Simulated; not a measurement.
# Ga32O48 slab: single point and relaxing the atoms, part 2 of 3

Aim: for Ga32O48 slab, 3 runs in a chain (single point and relaxing the atoms).

DFT PBE, scalar-relativistic, plane waves, PAW, and further levels as typed in the inputs. The steps go on from the part before.

### Step 3. Relaxing the atoms: PBEsol, mesh 1×3×1

It takes the final geometry of step 2.

Edit input.yaml of step 2 so:

```diff
@@ -89,10 +89,8 @@
 output:
-  write_density: true
-  write_potential: true
-  elf: true
-  volumetric_format: npy
+  forces: true
+  stress: false
 kpoints:
-  mp_grid: { grid: [2, 4, 1] }
+  mp_grid: { grid: [1, 3, 1] }
 hamiltonian:
-  xc: pbe
+  xc: pbesol
 efield:
@@ -100 +98,4 @@
   dipole_correction: true
+relax:
+  f_tol: 0.03
+  max_steps: 120
```

Run with:

```console
$ dft run input.yaml --threads 8 --pin off --max-ram 23552MiB --backend cpu --events-out ev --progress --plain --runs-dir out
```

What it wrote:

```text
Warning: RAYON_NUM_THREADS=8 ignored (pool sized by the plan → 8); use --threads N
Engine: dft, x86_64-unknown-linux-gnu
Pseudopotentials: kind: paw
Pseudopotential: Ga, paw, valence charge 13, recommended cutoff 420 eV (normal), Ga.paw
Pseudopotential: O, paw, valence charge 6, recommended cutoff 420 eV (normal), O.paw
Functional definition: PBEsol
  exchange = pbesol_x
  correlation = pbesol_c
Crystal: 80 atoms, lattice volume = 1693.670 Å³
Basis set: ecut = 420 eV, 33145 PW (Γ), exchange–correlation on 180×80×360 points (8 copies of the dense FFT grid, shifted against one another)
Bands: 432, of which v1, the nominal top of the filled ones, is band 352 counted from 1 (351 counted from 0)
Symmetry: 2 space group operations
k-points: 2 of 3
Non-local potential: Ga, projectors of the file, l = 0: 2, l = 1: 2, l = 2: 3, l = 3: 1
Non-local potential: O, projectors of the file, l = 0: 2, l = 1: 2, l = 2: 1
PAW form: soft (Blöchl's): semilocal exchange-correlation on the pseudo side does not see the compensation charge
PAW frozen core: Ga, regenerated for the run's functional, and the local potential with it (the file was generated under x = pbe(κ = 0.804, μ = 0.2195149727645171), c = pbe(β = 0.06672455060314922))
PAW frozen core: O, regenerated for the run's functional, and the local potential with it (the file was generated under x = pbe(κ = 0.804, μ = 0.2195149727645171), c = pbe(β = 0.06672455060314922))
PAW one-centre angular grid: Ga, 590 points (default); XC on 64 Gauss nodes
PAW one-centre angular grid: O, 110 points (default); XC on 64 Gauss nodes
Initial density: superposition of atomic densities (neutral atoms: chi_scale 0, normalization atom), corrected by the library's trained network
Initial wavefunctions: pseudopotential atomic-orbital guess
Functional: x = pbesol(κ = 0.804, μ = 0.12345679012345678), c = pbesol(β = 0.046)
SCF iter   1: F=—  HF=-146715.079424 eV  |F-HF|=—  |Δ(HF+E_count)|=         —  Δρ=1.25e-2  dr2=2.55e0  ethr=1.77e-3  p=0.000 e·Å  D=1.15e-13 V/Å  ΔV_dip=-0.00 eV  dr2_dipole=5.47e-7  V_vac-E_F(+/−)=4.73/4.73 eV  ⟨swp⟩=6.0  Hψ=3277  notcnv=0  defer=126
efield: sawtooth ramp at fractional position 0.9500 (placed from the atoms, in the widest stretch of the axis that holds none; the zero of the levels goes with the place), width 0.1000; the density the first Hamiltonian is built on has a dipole p = 0.000 e·Å; the dipole correction subtracts the counter field D = 1.15e-13 V/Å, which shifts the + side's vacuum level by -0.00 eV against the − side's; the planar-averaged density in the ramp window peaks in size at 4.7e-5 e/Å³
preconditioner: auto → LDOS  [metal: Δε(μ)=0.000 eV  Ē_g=16.374 eV  σ=0.020 eV  W_gap=0.00  n_scr=376 (ndim 8)  ℏωp=23.9 eV  f_vac=0.469  D(μ)=37.61/eV (n_scr^D=220)  β→1.0]
SCF iter   2: F=—  HF=-146716.203469 eV  |F-HF|=—  |Δ(HF+E_count)|=    1.12e0  Δρ=2.01e-2  dr2=6.77e0  ethr=3.62e-4  p=0.003 e·Å  D=2.73e-4 V/Å  ΔV_dip=-0.01 eV  dr2_dipole=9.54e-6  V_vac-E_F(+/−)=4.96/4.96 eV  ⟨swp⟩=3.0  Hψ=1731  notcnv=0  defer=143  recentre
preconditioner: auto → Resta (q_TF=auto, 2.357 Å⁻¹)  ε∞=3.2  [insulator: Δε(μ)=0.236 eV  Ē_g=16.269 eV  σ=0.020 eV  W_gap=1.00  n_scr=376 (ndim 8)  ℏωp=23.9 eV  f_vac=0.469  D(μ)=0.00/eV (n_scr^D=0)  ε∞_Penn≈3.2  vacuum switching on, ρ_ref=1.9e-2 e/Å³  β→0.5]
SCF iter   3: F=—  HF=-146714.563163 eV  |F-HF|=—  |Δ(HF+E_count)|=    1.64e0  Δρ=4.35e-3  dr2=5.92e-1  ethr=3.62e-4  p=0.001 e·Å  D=5.41e-5 V/Å  ΔV_dip=-0.00 eV  dr2_dipole=5.25e-7  V_vac-E_F(+/−)=4.91/4.91 eV  ⟨swp⟩=3.0  Hψ=1717  notcnv=0  defer=143
SCF iter   4: F=—  HF=-146714.500873 eV  |F-HF|=—  |Δ(HF+E_count)|=   6.23e-2  Δρ=1.66e-3  dr2=3.50e-2  ethr=8.41e-5  p=0.000 e·Å  D=4.63e-5 V/Å  ΔV_dip=-0.00 eV  dr2_dipole=1.23e-3  V_vac-E_F(+/−)=4.83/4.83 eV  ⟨swp⟩=2.0  Hψ=854  notcnv=0  defer=143
SCF iter   5: F=—  HF=-146714.547105 eV  |F-HF|=—  |Δ(HF+E_count)|=   4.62e-2  Δρ=7.67e-3  dr2=2.67e0  ethr=4.97e-6  p=-0.033 e·Å  D=-3.48e-3 V/Å  ΔV_dip=0.09 eV  dr2_dipole=1.13e0  V_vac-E_F(+/−)=4.82/4.74 eV  ⟨swp⟩=2.0  Hψ=1631  notcnv=0  defer=143
SCF iter   6: F=—  HF=-146714.505029 eV  |F-HF|=—  |Δ(HF+E_count)|=   4.21e-2  Δρ=2.04e-3  dr2=1.57e-1  ethr=4.97e-6  p=0.007 e·Å  D=7.60e-4 V/Å  ΔV_dip=-0.02 eV  dr2_dipole=4.01e-2  V_vac-E_F(+/−)=4.81/4.83 eV  ⟨swp⟩=2.0  Hψ=1351  notcnv=0  defer=143
SCF iter   7: F=—  HF=-146714.504387 eV  |F-HF|=—  |Δ(HF+E_count)|=   6.42e-4  Δρ=2.45e-3  dr2=2.19e-1  ethr=4.97e-6  p=0.007 e·Å  D=6.97e-4 V/Å  ΔV_dip=-0.02 eV  dr2_dipole=5.54e-2  V_vac-E_F(+/−)=4.79/4.81 eV  ⟨swp⟩=2.0  Hψ=753  notcnv=0  defer=143
SCF iter   8: F=—  HF=-146714.503963 eV  |F-HF|=—  |Δ(HF+E_count)|=   4.24e-4  Δρ=1.55e-3  dr2=8.19e-2  ethr=4.97e-6  p=0.000 e·Å  D=4.98e-5 V/Å  ΔV_dip=-0.00 eV  dr2_dipole=1.58e-2  V_vac-E_F(+/−)=4.79/4.80 eV  ⟨swp⟩=1.0  Hψ=721  notcnv=0  defer=143
SCF iter   9: F=—  HF=-146714.504292 eV  |F-HF|=—  |Δ(HF+E_count)|=   3.30e-4  Δρ=1.42e-3  dr2=5.73e-2  ethr=4.97e-6  p=-0.001 e·Å  D=-7.41e-5 V/Å  ΔV_dip=0.00 eV  dr2_dipole=1.20e-3  V_vac-E_F(+/−)=4.81/4.81 eV  ⟨swp⟩=1.0  Hψ=721  notcnv=0  defer=143
SCF iter  10: F=—  HF=-146714.503710 eV  |F-HF|=—  |Δ(HF+E_count)|=   5.83e-4  Δρ=9.15e-4  dr2=2.36e-2  ethr=4.97e-6  p=-0.000 e·Å  D=-4.78e-5 V/Å  ΔV_dip=0.00 eV  dr2_dipole=2.10e-4  V_vac-E_F(+/−)=4.80/4.80 eV  ⟨swp⟩=1.0  Hψ=721  notcnv=0  defer=143
SCF iter  11: F=—  HF=-146714.503417 eV  |F-HF|=—  |Δ(HF+E_count)|=   2.92e-4  Δρ=3.14e-4  dr2=2.92e-3  ethr=3.35e-6  p=-0.000 e·Å  D=-3.78e-5 V/Å  ΔV_dip=0.00 eV  dr2_dipole=2.18e-4  V_vac-E_F(+/−)=4.80/4.80 eV  ⟨swp⟩=1.0  Hψ=721  notcnv=0  defer=143
SCF iter  12: F=—  HF=-146714.503305 eV  |F-HF|=—  |Δ(HF+E_count)|=   1.12e-4  Δρ=1.88e-4  dr2=1.40e-3  ethr=4.15e-7  p=-0.000 e·Å  D=-9.43e-6 V/Å  ΔV_dip=0.00 eV  dr2_dipole=4.44e-4  V_vac-E_F(+/−)=4.79/4.79 eV  ⟨swp⟩=1.0  Hψ=721  notcnv=0  defer=143
SCF iter  13: F=-146714.503283 eV  HF=-146714.503297 eV  |F-HF|=1.35e-5  |Δ(HF+E_count)|=   8.81e-6  Δρ=2.47e-5  dr2=1.73e-5  ethr=3.20e-9  p=-0.000 e·Å  D=-5.71e-6 V/Å  ΔV_dip=0.00 eV  dr2_dipole=1.79e-7  V_vac-E_F(+/−)=4.79/4.79 eV  ⟨swp⟩=3.0  Hψ=2421  notcnv=0
SCF 1 converged in 13 iterations: F = -146714.503283 eV  dr2 = 1.73e-5
relax step   1: F+E_penalty+E_count = -146714.50328307 eV  Δ(F+E_penalty+E_count) = +0.000e0 eV  max|allowed force component| = 2.898e0 eV/Å  Δτ_max = 0.0000 Å  (13 SCF iters, dr2 threshold 2.25e-5 eV, accepted)
[... 13 lines left out ...]
relax step   2: F+E_penalty+E_count = -146718.78336064 eV  Δ(F+E_penalty+E_count) = -4.280e0 eV  max|allowed force component| = 1.525e0 eV/Å  Δτ_max = 0.1918 Å  (7 SCF iters, dr2 threshold 1.00e-4 eV, accepted)
[... 20 lines left out ...]
relax step   4: F+E_penalty+E_count = -146720.74094847 eV  Δ(F+E_penalty+E_count) = -2.081e-1 eV  max|allowed force component| = 2.291e-1 eV/Å  Δτ_max = 0.1616 Å  (6 SCF iters, dr2 threshold 4.87e-5 eV, accepted)
[... 25 lines left out ...]
relax step   6: F+E_penalty+E_count = -146720.81089470 eV  Δ(F+E_penalty+E_count) = -6.995e-2 eV  max|allowed force component| = 7.891e-2 eV/Å  Δτ_max = 0.0450 Å  (10 SCF iters, accepted)
[... 10 lines left out ...]
relax step   7: F+E_penalty+E_count = -146720.81375483 eV  Δ(F+E_penalty+E_count) = -2.860e-3 eV  max|allowed force component| = 1.685e-2 eV/Å  Δτ_max = 0.0122 Å  (7 SCF iters, accepted)
NSCF: frozen V_eff on 2 k-points
[... 1 line left out ...]
SCF converged after 7 iterations
Free energy (F): -146720.813755 eV
Harris-Foulkes:  -146720.813755 eV  (|F-HF|=5.56e-8)
Internal energy: -146720.813755 eV  (E = F + TS)
E sigma→0 (E₀):  -146720.813755 eV
Fermi energy:    1.989952 eV
Dipole field:    D = 0.000003 V/Å  (p = 0.000025 e·Å, saw-weighted, corrected)
Work function:   Φ+ = 5.5306 eV   Φ− = 5.5307 eV
Levels:          The Fermi level and band energies are counted from a zero that moves with the ramp; work functions are not
--- Per-component energies (eV) ---
  E_band       = -6218.544425
  E_kinetic    = 12101.903917
  E_local      = -770297.902231  (includes V_loc(G=0)·N_el)
  E_nonlocal   = 16189.382806
  E_hartree    = 378691.458925
  E_xc         = -5633.781164
  E_vxc        = -6284.859130  (∫ρ·V_xc dr)
  E_paw        = -69956.838144  (= ΣΔE_a)
  E_vpaw       = -15310.130434  (= ΣTr[D̂ρ^β])
  E_aug_tail   = 0.113764  (compensation charges beyond the density's cutoff)
  E_efield     = 0.000000  (sawtooth field / dipole correction)
  E_vefield    = -0.000000  (∫n·V_field dr)
  E_ewald      = 292155.539263
  E_core_change = 29.309110  (= ΣΔE_core)
  E_smearing   = -0.000000  (= −TS)
  E_closure    = 0.000000  (closes the sum)
  Σ components = -146720.813755   (vs F -146720.813755, Δ=0.00e0)
--- Forces (eV/Å), atoms counted from 1 ---
  atom   1  Ga     0.00279562    -0.00521088    -0.00171363
  atom   2  Ga    -0.00279562     0.00521088    -0.00171363
  atom   3  Ga     0.00610200     0.00338564    -0.00091148
  atom   4  Ga    -0.00610200    -0.00338564    -0.00091148
  atom   5  O      0.00266590     0.00095422    -0.00102677
  atom   6  O     -0.00266590    -0.00095422    -0.00102677
  atom   7  O      0.00164224     0.00412661     0.00729715
  atom   8  O     -0.00164224    -0.00412661     0.00729715
  atom   9  O     -0.00197985     0.00094501     0.00603579
  atom  10  O      0.00197985    -0.00094501     0.00603579
  atom  11  Ga    -0.00158894     0.00656677    -0.00958388
  atom  12  Ga     0.00158894    -0.00656677    -0.00958388
  atom  13  Ga     0.00602814     0.00723348    -0.01685384
  atom  14  Ga    -0.00602814    -0.00723348    -0.01685384
  atom  15  O     -0.00814819     0.00681601     0.00423416
  atom  16  O      0.00814819    -0.00681601     0.00423416
  atom  17  O      0.00069730    -0.00589555    -0.00409255
  atom  18  O     -0.00069730     0.00589555    -0.00409255
  atom  19  O     -0.00663970    -0.00570658     0.00461480
  atom  20  O      0.00663970     0.00570658     0.00461480
  atom  21  Ga     0.00191265     0.00245064     0.00158841
  atom  22  Ga    -0.00191265    -0.00245064     0.00158841
  atom  23  Ga    -0.00779674    -0.01003245    -0.00736765
  atom  24  Ga     0.00779674     0.01003245    -0.00736765
  atom  25  O     -0.00900231    -0.00915747    -0.00043341
  atom  26  O      0.00900231     0.00915747    -0.00043341
  atom  27  O     -0.00125108    -0.00018581     0.00444867
  atom  28  O      0.00125108     0.00018581     0.00444867
  atom  29  O     -0.00208656     0.00303393     0.00438998
  atom  30  O      0.00208656    -0.00303393     0.00438998
  atom  31  Ga    -0.00051092    -0.00050420    -0.00448982
  atom  32  Ga     0.00051092     0.00050420    -0.00448982
  atom  33  Ga     0.00190102     0.00276841     0.00453124
  atom  34  Ga    -0.00190102    -0.00276841     0.00453124
  atom  35  O      0.00107929     0.00074504     0.00122525
  atom  36  O     -0.00107929    -0.00074504     0.00122525
  atom  37  O     -0.00101353     0.00010685     0.00400994
  atom  38  O      0.00101353    -0.00010685     0.00400994
  atom  39  O     -0.00372017    -0.00126613    -0.00245942
  atom  40  O      0.00372017     0.00126613    -0.00245942
  atom  41  Ga    -0.00051058    -0.00050410     0.00442758
  atom  42  Ga     0.00051058     0.00050410     0.00442758
  atom  43  Ga     0.00189982     0.00276644    -0.00459095
  atom  44  Ga    -0.00189982    -0.00276644    -0.00459095
  atom  45  O      0.00107587     0.00074539    -0.00117594
  atom  46  O     -0.00107587    -0.00074539    -0.00117594
  atom  47  O     -0.00101130     0.00010407    -0.00396787
  atom  48  O      0.00101130    -0.00010407    -0.00396787
  atom  49  O     -0.00371916    -0.00126341     0.00249935
  atom  50  O      0.00371916     0.00126341     0.00249935
  atom  51  Ga     0.00190785     0.00244946    -0.00165005
  atom  52  Ga    -0.00190785    -0.00244946    -0.00165005
  atom  53  Ga    -0.00779001    -0.01003219     0.00729914
  atom  54  Ga     0.00779001     0.01003219     0.00729914
  atom  55  O     -0.00899495    -0.00915060     0.00047349
  atom  56  O      0.00899495     0.00915060     0.00047349
  atom  57  O     -0.00125397    -0.00018434    -0.00441624
  atom  58  O      0.00125397     0.00018434    -0.00441624
  atom  59  O     -0.00208673     0.00303323    -0.00434902
  atom  60  O      0.00208673    -0.00303323    -0.00434902
  atom  61  Ga    -0.00159226     0.00656829     0.00953840
  atom  62  Ga     0.00159226    -0.00656829     0.00953840
  atom  63  Ga     0.00602118     0.00722413     0.01680167
  atom  64  Ga    -0.00602118    -0.00722413     0.01680167
  atom  65  O     -0.00814350     0.00681943    -0.00420361
  atom  66  O      0.00814350    -0.00681943    -0.00420361
  atom  67  O      0.00070269    -0.00589099     0.00412389
  atom  68  O     -0.00070269     0.00589099     0.00412389
  atom  69  O     -0.00663387    -0.00569795    -0.00458178
  atom  70  O      0.00663387     0.00569795    -0.00458178
  atom  71  Ga     0.00278364    -0.00520466     0.00169094
  atom  72  Ga    -0.00278364     0.00520466     0.00169094
  atom  73  Ga     0.00609014     0.00338158     0.00088653
  atom  74  Ga    -0.00609014    -0.00338158     0.00088653
  atom  75  O      0.00267437     0.00094936     0.00104586
  atom  76  O     -0.00267437    -0.00094936     0.00104586
  atom  77  O      0.00164043     0.00413636    -0.00728145
  atom  78  O     -0.00164043    -0.00413636    -0.00728145
  atom  79  O     -0.00197774     0.00094724    -0.00601325
  atom  80  O      0.00197774    -0.00094724    -0.00601325
  max |Σ_I F_I| component: 8.04e-7 eV/Å
--- Band table (eV) ---
[... 2 lines left out ...]
--- Relaxed structure (7 steps of the walk, 6 accepted, 0 SCFs on fresh bases) ---
  F+E_penalty+E_count = -146720.81375483 eV   max|allowed force component| = 1.685e-2 eV/Å
  atoms:
    - { symbol: Ga, position: [0.1272458581420486, 0.8227943080300044, 0.2939776907193484] }
    - { symbol: Ga, position: [0.8727541418579513, 0.17720569196999555, 0.2939776907193484] }
    - { symbol: Ga, position: [0.6507565242525943, 0.32158902559757885, 0.29473443932559434] }
    - { symbol: Ga, position: [0.3492434757474055, 0.6784109744024209, 0.29473443932559434] }
    - { symbol: O, position: [0.16679167032403922, 0.12408939631021512, 0.27956034350181824] }
    - { symbol: O, position: [0.8332083296759608, 0.8759106036897848, 0.27956034350181824] }
    - { symbol: O, position: [0.19474302868195237, 0.5870057899246351, 0.27858958399860817] }
    - { symbol: O, position: [0.8052569713180475, 0.4129942100753649, 0.27858958399860817] }
    - { symbol: O, position: [0.5042738684057744, 0.2543006427878141, 0.2790926216612913] }
    - { symbol: O, position: [0.4957261315942255, 0.7456993572121856, 0.2790926216612913] }
    - { symbol: Ga, position: [0.5820253259925361, 0.7910993463776259, 0.3399596699046794] }
    - { symbol: Ga, position: [0.41797467400746385, 0.20890065362237387, 0.3399596699046794] }
    - { symbol: Ga, position: [0.15633080733261165, 0.30984000095852804, 0.3400811685157302] }
    - { symbol: Ga, position: [0.8436691926673883, 0.690159999041472, 0.3400811685157302] }
    - { symbol: O, position: [0.671267128983851, 0.09782497937786744, 0.34839038979384807] }
    - { symbol: O, position: [0.32873287101614895, 0.9021750206221324, 0.34839038979384807] }
    - { symbol: O, position: [0.6734954438846354, 0.5722823781678624, 0.348032512608367] }
    - { symbol: O, position: [0.32650455611536466, 0.4277176218321375, 0.348032512608367] }
    - { symbol: O, position: [0.9916540481507881, 0.2647664458793497, 0.3420365490272107] }
    - { symbol: O, position: [0.008345951849211858, 0.7352335541206501, 0.3420365490272107] }
    - { symbol: Ga, position: [0.08533251580583463, 0.7909605764993755, 0.4080234956730322] }
    - { symbol: Ga, position: [0.9146674841941651, 0.2090394235006244, 0.4080234956730322] }
    - { symbol: Ga, position: [0.6610849071525395, 0.31291713429970053, 0.4100208621312471] }
    - { symbol: Ga, position: [0.33891509284746046, 0.6870828657002995, 0.4100208621312471] }
    - { symbol: O, position: [0.1555417712603795, 0.108371977658033, 0.40515663468221497] }
    - { symbol: O, position: [0.8444582287396206, 0.891628022341967, 0.40515663468221497] }
    - { symbol: O, position: [0.17118703818996125, 0.5622165987904868, 0.405878721199867] }
    - { symbol: O, position: [0.8288129618100386, 0.43778340120951315, 0.405878721199867] }
    - { symbol: O, position: [0.4987010381323563, 0.25435155925685465, 0.4056652301640793] }
    - { symbol: O, position: [0.5012989618676437, 0.7456484407431452, 0.4056652301640793] }
    - { symbol: Ga, position: [0.5899106724339072, 0.793537392287395, 0.4668950993616241] }
    - { symbol: Ga, position: [0.41008932756609284, 0.206462607712605, 0.4668950993616241] }
    - { symbol: Ga, position: [0.15864648155973565, 0.311464595948572, 0.46739868415639474] }
    - { symbol: Ga, position: [0.8413535184402642, 0.6885354040514279, 0.46739868415639474] }
    - { symbol: O, position: [0.6670077859418457, 0.10692237247684541, 0.4704757803020342] }
    - { symbol: O, position: [0.3329922140581541, 0.8930776275231544, 0.4704757803020342] }
    - { symbol: O, position: [0.6745022889067009, 0.5637313019563042, 0.4688079139660922] }
    - { symbol: O, position: [0.32549771109329906, 0.4362686980436958, 0.4688079139660922] }
    - { symbol: O, position: [0.996947846957522, 0.2597154384973445, 0.47081334683431075] }
    - { symbol: O, position: [0.0030521530424779675, 0.7402845615026553, 0.47081334683431075] }
    - { symbol: Ga, position: [0.08991071098235551, 0.7935374088493845, 0.5331049705258725] }
    - { symbol: Ga, position: [0.9100892890176443, 0.20646259115061524, 0.5331049705258725] }
    - { symbol: Ga, position: [0.6586464901652426, 0.3114646230237292, 0.5326013663056566] }
    - { symbol: Ga, position: [0.3413535098347575, 0.6885353769762708, 0.5326013663056566] }
    - { symbol: O, position: [0.16700786059573355, 0.10692234981410183, 0.5295241726138353] }
    - { symbol: O, position: [0.8329921394042664, 0.893077650185898, 0.5295241726138353] }
    - { symbol: O, position: [0.17450228120468605, 0.5637312695931835, 0.5311919767290258] }
    - { symbol: O, position: [0.8254977187953139, 0.43626873040681646, 0.5311919767290258] }
    - { symbol: O, position: [0.49694784083095184, 0.25971543953586484, 0.5291866827574306] }
    - { symbol: O, position: [0.5030521591690481, 0.740284560464135, 0.5291866827574306] }
    - { symbol: Ga, position: [0.585332549634076, 0.7909605461418835, 0.5919765740929555] }
    - { symbol: Ga, position: [0.414667450365924, 0.20903945385811654, 0.5919765740929555] }
    - { symbol: Ga, position: [0.16108485880881707, 0.31291705512361934, 0.5899791864837227] }
    - { symbol: Ga, position: [0.838915141191183, 0.6870829448763807, 0.5899791864837227] }
    - { symbol: O, position: [0.6555417083579523, 0.10837194704998852, 0.5948433451253826] }
    - { symbol: O, position: [0.34445829164204766, 0.8916280529500112, 0.5948433451253826] }
    - { symbol: O, position: [0.6711871137122524, 0.562216648563351, 0.5941212021286494] }
    - { symbol: O, position: [0.3288128862877475, 0.4377833514366491, 0.5941212021286494] }
    - { symbol: O, position: [0.9987010371151306, 0.2543515522759801, 0.5943347719612279] }
    - { symbol: O, position: [0.0012989628848693452, 0.7456484477240197, 0.5943347719612279] }
    - { symbol: Ga, position: [0.08202527454869368, 0.7910993081177402, 0.660040402497875] }
    - { symbol: Ga, position: [0.9179747254513061, 0.20890069188225943, 0.660040402497875] }
    - { symbol: Ga, position: [0.6563308788656682, 0.3098399044245309, 0.6599189098684551] }
    - { symbol: Ga, position: [0.34366912113433185, 0.6901600955754691, 0.6599189098684551] }
    - { symbol: O, position: [0.1712670714239319, 0.0978249058494265, 0.6516095906629438] }
    - { symbol: O, position: [0.8287329285760681, 0.9021750941505736, 0.6516095906629438] }
    - { symbol: O, position: [0.1734953742632609, 0.5722823579677099, 0.6519674061369033] }
    - { symbol: O, position: [0.826504625736739, 0.4277176420322902, 0.6519674061369033] }
    - { symbol: O, position: [0.49165408841470143, 0.2647663723539154, 0.6579634454808021] }
    - { symbol: O, position: [0.5083459115852985, 0.7352336276460844, 0.6579634454808021] }
    - { symbol: Ga, position: [0.6272457160285481, 0.8227938429214082, 0.7060223740489253] }
    - { symbol: Ga, position: [0.3727542839714519, 0.17720615707859166, 0.7060223740489253] }
    - { symbol: Ga, position: [0.15075665434174854, 0.32158916440178154, 0.7052655572331893] }
    - { symbol: Ga, position: [0.8492433456582514, 0.6784108355982184, 0.7052655572331893] }
    - { symbol: O, position: [0.6667916559920901, 0.12408895692083283, 0.7204396552237777] }
    - { symbol: O, position: [0.3332083440079097, 0.8759110430791671, 0.7204396552237777] }
    - { symbol: O, position: [0.6947428704744982, 0.5870050902634002, 0.7214102965028226] }
    - { symbol: O, position: [0.3052571295255017, 0.4129949097365998, 0.7214102965028226] }
    - { symbol: O, position: [1.0042740158399333, 0.2543007123443958, 0.7209073760931521] }
    - { symbol: O, position: [-0.004274015839933365, 0.745699287655604, 0.7209073760931521] }
```

It took 1.7 min on 8 threads of Intel Xeon 6975P-C (Granite Rapids), shared host; peak memory 6.7 GiB.

Step by step:

| step | E - E(step 1) (eV/cell) | largest force component (eV/Å) |
| --- | --- | --- |
| 1 | 0.0000 | 2.8984 |
| 2 | -4.2801 | 1.5249 |
| 3 | -6.0295 | 0.5802 |
| 4 | -6.2377 | 0.2291 |
| 5 | -5.8556 | 0.8152 |
| 6 | -6.3076 | 0.0789 |
| 7 | -6.3105 | 0.0169 |

Step 1 is the start. Step 5 was tried and not accepted.

[end of part 2 of 3]
